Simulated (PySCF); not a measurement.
# C4H7O3−: a tour of settings, part 2 of 2

PySCF 2.14.0. Atoms count from 0. Earlier steps stand in the parts before.

## Step 6: Spin-spin couplings: KT2/STO-3G

The job: settings as JSON, then the geometry in Å.

```
{"job": {"kind": "j", "xc": "KT2", "basis": "STO-3G", "scf": {"conv": 1e-08}}, "charge": -1, "multiplicity": 1}
C      2.362537    -0.459888    -0.084340
O      1.302052     0.291138     0.416717
C      0.041002    -0.128281    -0.109779
C     -1.087118     0.704412     0.450471
C     -2.505300     0.239568    -0.135194
O     -2.479677    -0.702255    -0.935676
O     -3.468526     0.886202     0.288905
H      2.437385    -0.375375    -1.179255
H      3.276666    -0.073024     0.368711
H      2.258009    -1.526713     0.165870
H      0.055964    -0.042472    -1.205801
H     -0.122750    -1.187802     0.134196
H     -1.125202     0.616298     1.538044
H     -0.945722     1.757718     0.200247
```

Method: KT2/STO-3G indirect spin-spin coupling, non-relativistic, gas phase.

Log:

```text
final grid: 116064 points
cycle   1  E = -382.8336400454  dE =  1.307e+00  |g| = 9.162e-01  |ddm| = 4.854e+00
cycle   2  E = -382.0725234758  dE =  7.611e-01  |g| = 1.883e+00  |ddm| = 4.166e+00
cycle   3  E = -383.0755906471  dE = -1.003e+00  |g| = 3.904e-01  |ddm| = 3.192e+00
cycle   4  E = -383.0905696153  dE = -1.498e-02  |g| = 3.352e-01  |ddm| = 9.282e-01
cycle   5  E = -383.1225205860  dE = -3.195e-02  |g| = 9.664e-02  |ddm| = 5.072e-01
cycle   6  E = -383.1254603818  dE = -2.940e-03  |g| = 1.385e-02  |ddm| = 1.433e-01
cycle   7  E = -383.1255144641  dE = -5.408e-05  |g| = 5.478e-03  |ddm| = 2.389e-02
cycle   8  E = -383.1255233437  dE = -8.880e-06  |g| = 6.561e-04  |ddm| = 7.636e-03
cycle   9  E = -383.1255234799  dE = -1.362e-07  |g| = 1.713e-04  |ddm| = 1.290e-03
cycle  10  E = -383.1255234897  dE = -9.801e-09  |g| = 3.083e-05  |ddm| = 2.978e-04
converged SCF energy = -383.1255234897

Indirect spin-spin couplings (Hz)
  i      j    bonds     total        FC       PSO       DSO        SD
  0 C    1 O    1     25.307    23.502     1.947    -0.143         -
  0 C    2 C    2     -2.351    -2.173    -0.153    -0.025         -
  0 C    3 C    3      0.706     0.792    -0.003    -0.083         -
  0 C    4 C    4     -0.227    -0.199     0.011    -0.039         -
  0 C    7 H    1     98.409    97.720    -0.203     0.891         -
  0 C    8 H    1    103.527   102.833    -0.181     0.875         -
  0 C    9 H    1     98.406    97.718    -0.203     0.891         -
  0 C   10 H    3      0.470     0.541    -0.081     0.009         -
  0 C   11 H    3      0.467     0.538    -0.081     0.009         -
  0 C   12 H    4     -0.639    -0.377     0.035    -0.297         -
  0 C   13 H    4     -0.638    -0.377     0.035    -0.297         -
  1 O    2 C    1     23.294    22.313     1.144    -0.163         -
  1 O    3 C    2     -0.228    -0.195    -0.011    -0.022         -
  1 O    4 C    3      0.920     0.909    -0.002     0.013         -
  1 O    7 H    2     -2.857    -2.612    -0.345     0.100         -
  1 O    8 H    2     -9.836    -9.656    -0.252     0.072         -
  1 O    9 H    2     -2.856    -2.611    -0.345     0.100         -
  1 O   10 H    2     -1.809    -1.652    -0.185     0.028         -
  1 O   11 H    2     -1.808    -1.651    -0.185     0.028         -
  1 O   12 H    3      0.348     0.489    -0.087    -0.054         -
  1 O   13 H    3      0.348     0.489    -0.086    -0.054         -
  2 C    3 C    1     18.817    20.013    -1.460     0.264         -
  2 C    4 C    2     -0.876    -0.968     0.008     0.084         -
  2 C    5 O    3      0.065    -0.009     0.108    -0.033         -
  2 C    6 O    3      0.075    -0.011     0.050     0.036         -
  2 C    7 H    3      0.623     0.678    -0.082     0.028         -
  2 C    8 H    3      5.513     6.049     0.036    -0.573         -
  2 C    9 H    3      0.627     0.682    -0.082     0.028         -
  2 C   10 H    1    101.635   100.772    -0.393     1.256         -
  2 C   11 H    1    101.671   100.808    -0.393     1.256         -
  2 C   12 H    2     -4.808    -4.660    -0.138    -0.010         -
  2 C   13 H    2     -4.809    -4.662    -0.138    -0.009         -
  3 C    4 C    1      8.893     8.917    -0.345     0.322         -
  3 C    5 O    2     -0.870    -0.833    -0.039     0.002         -
  3 C    6 O    2     -1.027    -1.041     0.014    -0.000         -
  3 C    7 H    4     -0.252    -0.043     0.017    -0.226         -
  3 C    8 H    4     -0.449    -0.165     0.014    -0.298         -
  3 C    9 H    4     -0.253    -0.043     0.017    -0.226         -
  3 C   10 H    2     -2.708    -2.569    -0.152     0.014         -
  3 C   11 H    2     -2.701    -2.561    -0.152     0.013         -
  3 C   12 H    1     95.139    94.219    -0.225     1.145         -
  3 C   13 H    1     95.124    94.204    -0.225     1.145         -
  4 C    5 O    1     28.660    24.130     4.747    -0.218         -
  4 C    6 O    1     28.390    23.896     4.707    -0.213         -
  4 C   10 H    3      0.526     0.377    -0.058     0.206         -
  4 C   11 H    3      0.525     0.377    -0.058     0.206         -
  4 C   12 H    2     -2.386    -2.704     0.082     0.237         -
  4 C   13 H    2     -2.384    -2.702     0.082     0.236         -
  5 O   12 H    3      0.406    -0.014     0.226     0.194         -
  5 O   13 H    3      0.407    -0.013     0.226     0.194         -
  6 O   10 H    4      0.301     0.034     0.119     0.148         -
  6 O   11 H    4      0.301     0.035     0.119     0.148         -
  6 O   12 H    3      0.318     0.075     0.239     0.004         -
  6 O   13 H    3      0.318     0.075     0.239     0.004         -
  7 H    8 H    2    -12.197   -10.405     0.571    -2.363         -
  7 H    9 H    2     -8.219    -6.591     0.497    -2.125         -
  7 H   10 H    4      2.878     1.572    -0.372     1.677         -
  7 H   11 H    4      0.245     0.677     0.106    -0.538         -
  7 H   12 H    5     -1.035     0.010     0.245    -1.290         -
  7 H   13 H    5     -0.480     0.033     0.084    -0.597         -
  8 H    9 H    2    -12.199   -10.407     0.571    -2.363         -
  8 H   10 H    4     -2.235    -0.785     0.305    -1.755         -
  8 H   11 H    4     -2.234    -0.785     0.305    -1.754         -
  8 H   12 H    5     -0.834    -0.052     0.110    -0.892         -
  8 H   13 H    5     -0.833    -0.052     0.110    -0.892         -
  9 H   10 H    4      0.244     0.674     0.105    -0.535         -
  9 H   11 H    4      2.878     1.573    -0.372     1.676         -
  9 H   12 H    5     -0.482     0.033     0.085    -0.600         -
  9 H   13 H    5     -1.035     0.010     0.245    -1.290         -
 10 H   11 H    2    -10.336    -9.450     0.320    -1.206         -
 10 H   12 H    3     12.483    14.517     0.520    -2.555         -
 10 H   13 H    3      2.495     2.523    -0.018    -0.010         -
 11 H   12 H    3      2.480     2.512    -0.016    -0.016         -
 11 H   13 H    3     12.480    14.515     0.520    -2.555         -
 12 H   13 H    2    -13.361   -12.363     0.618    -1.616         -
```

Run time: 4.8 s. Hardware: 1 thread of Arm Neoverse V1, shared host.

This basis has no tight s functions, so the Fermi-contact terms are rough.

Beyond four bonds or across contacts, the largest of 1 Hz or more: H9–H13 -1.0 Hz, H7–H12 -1.0 Hz.

Couplings of 1 Hz or more over one to four bonds, nine at most for each number, with means over like pairs (isotopes 13C, 1H, 17O):

| pair | bonds | J (Hz) | Fermi contact (Hz) | dihedral (°) |
| --- | --- | --- | --- | --- |
| C2–H10 | 1 | 101.7 | 100.8 | – |
| C0–H7 | 1 | 100.1 | 99.4 | – |
| C3–H12 | 1 | 95.1 | 94.2 | – |
| C4–O5 | 1 | 28.5 | 24.0 | – |
| C0–O1 | 1 | 25.3 | 23.5 | – |
| O1–C2 | 1 | 23.3 | 22.3 | – |
| C2–C3 | 1 | 18.8 | 20.0 | – |
| C3–C4 | 1 | 8.9 | 8.9 | – |
| H12–H13 | 2 | -13.4 | -12.4 | – |
| H7–H8 | 2 | -10.9 | -9.1 | – |
| H10–H11 | 2 | -10.3 | -9.4 | – |
| O1–H7 | 2 | -5.2 | -5.0 | – |
| C2–H12 | 2 | -4.8 | -4.7 | – |
| C3–H10 | 2 | -2.7 | -2.6 | – |
| C4–H12 | 2 | -2.4 | -2.7 | – |
| C0–C2 | 2 | -2.4 | -2.2 | – |
| O1–H10 | 2 | -1.8 | -1.7 | – |
| H10–H12 | 3 | 12.5 | 14.5 | 179 |
| H10–H13 | 3 | 2.5 | 2.5 | -61 |
| C2–H7 | 3 | 2.3 | 2.5 | – |

Where two rows join the same classes of atoms, they are different kinds of pair (such as cis and trans), each a mean over its own pairs alone.

Means hide unlike values in this fixed geometry: O1–H7 from -9.8 to -2.9 Hz; C2–H7 from 0.6 to 5.5 Hz. They hold only if the pairs exchange fast.

The spin-dipole term was not solved, so all couplings lack that part.

The response was solved for the nuclei of C, H alone, so couplings that need other nuclei can be missing.

Quadrupole couplings from the field gradients of the same density:

| atom | isotope | eQq/h (MHz) | η |
| --- | --- | --- | --- |
| O1 | 17O | 13.9 | 0.88 |
| O5 | 17O | 9.923 | 0.83 |
| O6 | 17O | 9.436 | 0.92 |

Shifts (PBE0/pcSseg-1, unscaled) and these couplings together give the proton spectrum at 300 MHz below.

¹H NMR δ 3.39 (t, J = 5.8 Hz, 2H), 3.26 (s, 3H), 1.97 (t, J = 5.8 Hz, 2H). The letters are first-order; like nuclei with unlike couplings give more lines.

## Step 7: Run by run: NMR shifts

Shifts (ppm) of some atoms, chosen among heavy atoms and hydrogens apart, means over like atoms, with basis size and wall time:

| run | C4 | C2 | C0 | H7 | H12 | O5 | O1 | functions | time |
| --- | --- | --- | --- | --- | --- | --- | --- | --- | --- |
| PBE0/pcSseg-1 | 168.1 | 82.2 | 60.9 | 3.26 | 1.97 | 339.5 | 29.4 | 154 | 15 s |
| mPW1PW91/pcSseg-1 | 168.3 | 81.8 | 60.9 | 3.25 | 1.96 | 338.8 | 28.5 | 154 | 23 s |
| BHandHLYP/IGLO-II | 171.8 | 80.1 | 59.4 | 3.18 | 1.89 | 323.3 | 24.0 | 196 | 34 s |

## Step 8: What came out

This closing draws on all 2 parts.

| quantity | value |
| --- | --- |
| ¹³C shifts against TMS (PBE0/pcSseg-1) | 168.1, 82.2, 60.9, 42.9 ppm |
| ¹H shifts against TMS (PBE0/pcSseg-1, means over atoms taken as alike) | 3.39, 3.26, 1.97 ppm |
| ¹⁷O shifts against H2O (PBE0/pcSseg-1, means over atoms taken as alike) | 339.5, 29.4 ppm |
| lowest singlet (PBE0/def2-SVPD) | 4.52 eV (274 nm), f = 0.001 |
| brightest single state of those computed | state 4, 5.43 eV, f = 0.056 |
| lowest triplet | 4.51 eV |
| largest coupling of the table (KT2/STO-3G) | ¹J(C,H) C2–H10, 101.7 Hz (mean over like pairs) |
| range of the shift of O5 (with its like atoms) | 323.3 to 339.5 ppm |
| property runs in this session | 5, of which 0 failed and 1 gave unsound results |

What this shows: A minimal basis gives no usable values, so read them as a test of settings alone. At PBE0/pcSseg-1: Shielding is most anisotropic at O5, O6 (span 439 ppm, paramagnetic term -410 ppm). The lowest singlet, at 4.52 eV, is HOMO→LUMO 0.75, HOMO−1→LUMO 0.23 and is dark; of the 6 states computed, the strongest absorption comes from state 4 at 5.43 eV. The lowest triplet lies 0.01 eV below the lowest singlet (triplets in Tamm-Dancoff, singlets in full TDDFT). The lowest singlet lies above −ε(HOMO); no detachment energy was computed, so the anion's states may not be bound. The basis of KT2/STO-3G has no polarisation functions, so its couplings are far from converged. In the run at KT2/STO-3G, the largest coupling of the table is C2–H10 (mean over like pairs), 101.7 Hz, of which the Fermi-contact term gives 100.8 Hz. Couplings across rotatable bonds belong to this one conformer; where others are populated, the observed values are averages, and the simulated multiplets take (2 J gauche + J anti)/3 across rotating chain bonds. In ppm, O5 (with its like atoms) moves most: its shift spreads over 16.1 ppm, from 323.3 (BHandHLYP/IGLO-II) to 339.5 (PBE0/pcSseg-1). Couplings from bases without tight functions are rough. At KT2/STO-3G the HOMO lies above zero (+6.65 eV), mostly from the minimal basis; counter-ions and solvent are missing.

The anion's highest level is positive in at least one run, so there the basis alone may hold the extra electron.
